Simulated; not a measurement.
# [SiF5]− (SMILES F[Si-](F)(F)(F)F): HSE06/6-31G(d) (spherical functions)

What is the vertical singlet–triplet gap of [SiF5]− at HSE06/6-31G* (spherical functions)? 

The results are computed with an electronic-structure code.

16 further runs of the same task are left out: 14 that didn't finish, 2 set aside as unsound or not needed. Runs told in other sessions of the task aren't counted.

### 1 Starting point

[SiF5]−: 6 atoms, total charge -1, spin state singlet. As SMILES, `F[Si-](F)(F)(F)F`. Geometry: relaxed at PBE0-D4/def2-TZVPD.

Bond lengths: F1–Si2 1.669 Å, Si2–F3 1.628 Å, Si2–F4 1.628 Å, Si2–F5 1.669 Å, Si2–F6 1.627 Å. Angles: F1–Si2–F3 90.0°, F1–Si2–F4 90.0°, F1–Si2–F5 180.0°, F1–Si2–F6 90.0°, F3–Si2–F4 120.0°, F3–Si2–F5 90.0°, F3–Si2–F6 120.0°, F4–Si2–F5 90.0°, F4–Si2–F6 120.0°, F5–Si2–F6 90.0°.

### 2 A single-point energy at HSE06/6-31G(d) (spherical functions)

File molecule.yaml:

```yaml
crystal:
  periodic: [false, false, false]
  atoms:
    - {symbol: F, position_ang: [-0.716900, -1.106000, 1.023500]}
    - {symbol: Si, position_ang: [-0.000000, -0.000000, -0.000000]}
    - {symbol: F, position_ang: [-1.466700, 0.583500, -0.396400]}
    - {symbol: F, position_ang: [0.651500, -1.218400, -0.860200]}
    - {symbol: F, position_ang: [0.716500, 1.105800, -1.024000]}
    - {symbol: F, position_ang: [0.815500, 0.635100, 1.257000]}
basis:
  gaussian:
    orbitals: 6-31G_st_-spherical.json
total_charge: -1
hamiltonian:
  xc: {name: HSE06}
accuracy: high
output:
  orbitals: {seedname: orbitals}
```

The basis set 6-31G* is read from a file made from the Basis Set Exchange's data (not shown).

Run with:

```sh
$ dft run molecule.yaml --threads 1 --pin off --max-ram 3480MiB --events-out events.jsonl --progress --plain --runs-dir runs
```

What it wrote:

```text
Warning: RAYON_NUM_THREADS=1 ignored (pool sized by the plan → 1); use --threads N
Functional definition: HSE06
  name "HSE06"
  parameter a = 0.25
  parameter omega = 0.11/bohr
  exchange = pbe_x - a*pbe_x_sr(omega) + a*exact_x_sr(omega)
  correlation = pbe_c
1915 factors; integrals over basis functions are off by at most 3.6e-9 eV
87 factors; integrals over basis functions are off by at most 7.3e-10 eV
mean field evaluation 1: about -21452.2018 eV, gradient 2.9e1 eV
mean field evaluation 2: about -21451.4397 eV, gradient 3.8e1 eV
mean field evaluation 4: about -21453.5052 eV, gradient 4.2e-1 eV
mean field evaluation 8: about -21453.7282 eV, gradient 7.0e-3 eV
mean field evaluation 16: about -21453.7282 eV, gradient 3.9e-7 eV
mean field -21453.72819304 eV, -788.4099692350 hartree, gradient 7.4e-9 eV, S^2 0.000000; 0 other end points of the search recorded, 0 dependent functions left out
reference -21453.72819658 eV, -788.4099693649 hartree; 30, 30 occupied and 58, 58 virtual orbitals, 1915 factors
Total energy: -21453.72819658 eV, -788.4099693649 hartree
```

Wall time 9 s (1 thread of Arm Neoverse V2, shared host); peak memory 0.32 GiB.

### 3 The triplet at the same level

File in.yaml:

```yaml
crystal:
  periodic: [false, false, false]
  atoms:
    - symbol: F
      position_ang: [-0.716900, -1.106000, 1.023500]
    - symbol: Si
      position_ang: [-0.000000, -0.000000, -0.000000]
    - symbol: F
      position_ang: [-1.466700, 0.583500, -0.396400]
    - symbol: F
      position_ang: [0.651500, -1.218400, -0.860200]
    - symbol: F
      position_ang: [0.716500, 1.105800, -1.024000]
    - symbol: F
      position_ang: [0.815500, 0.635100, 1.257000]
basis:
  gaussian: {orbitals: 6-31G_st_-spherical.json}
total_charge: -1
magnetization: {spin_polarized: true, initial_magnetization: 2}
hamiltonian: {xc: hse06}
accuracy: high
output: {orbitals: {seedname: orbitals}}
```

The basis set 6-31G* is read from a file made from the Basis Set Exchange's data (not shown).

Run with:

```sh
$ dft run in.yaml --threads 1 --pin off --max-ram 3480MiB --events-out events.jsonl --progress --plain --runs-dir runs
```

What it wrote, cut to the lines that bear on the results:

```text
Warning: RAYON_NUM_THREADS=1 ignored (pool sized by the plan → 1); use --threads N
[... 2 set-up lines as earlier in the session ...]
[...]
1915 factors; integrals over basis functions are off by at most 3.6e-9 eV
87 factors; integrals over basis functions are off by at most 7.3e-10 eV
[...]
mean field -21443.54872088 eV, -788.0358805329 hartree, gradient 3.3e-8 eV, S^2 2.004037; 7 other end points of the search recorded, 0 dependent functions left out
reference -21443.54872455 eV, -788.0358806677 hartree; 31, 29 occupied and 57, 59 virtual orbitals, 1915 factors
Total energy: -21443.54872455 eV, -788.0358806677 hartree
```

Wall time 2.7 min (1 thread of Arm Neoverse V2, shared host); peak memory 0.52 GiB.

### 4 What came out

Level: HSE06/6-31G* (spherical functions).

| quantity | value |
| --- | --- |
| singlet: total energy | -788.40997 Eh |
| singlet: HOMO energy | -3.70 eV |
| singlet: LUMO energy | 7.56 eV |
| singlet: HOMO–LUMO gap (to an unbound level, set by the basis) | 11.26 eV |
| triplet: total energy | -788.03588 Eh |
| triplet: HOMO energy (highest over α and β) | 5.91 eV |
| triplet: ⟨S²⟩ | 2.004 |
| vertical energy of the triplet above the singlet | 10.179 eV |

**Reading.** At this shape the triplet lies 10.18 eV (235 kcal/mol) above the singlet. For an anion a state so high probably lies above electron detachment. The HOMO (triplet) lies at positive energy, 5.91 eV, from the functional's self-interaction, a short basis or an electron that isn't bound; only total energies against the neutral tell.
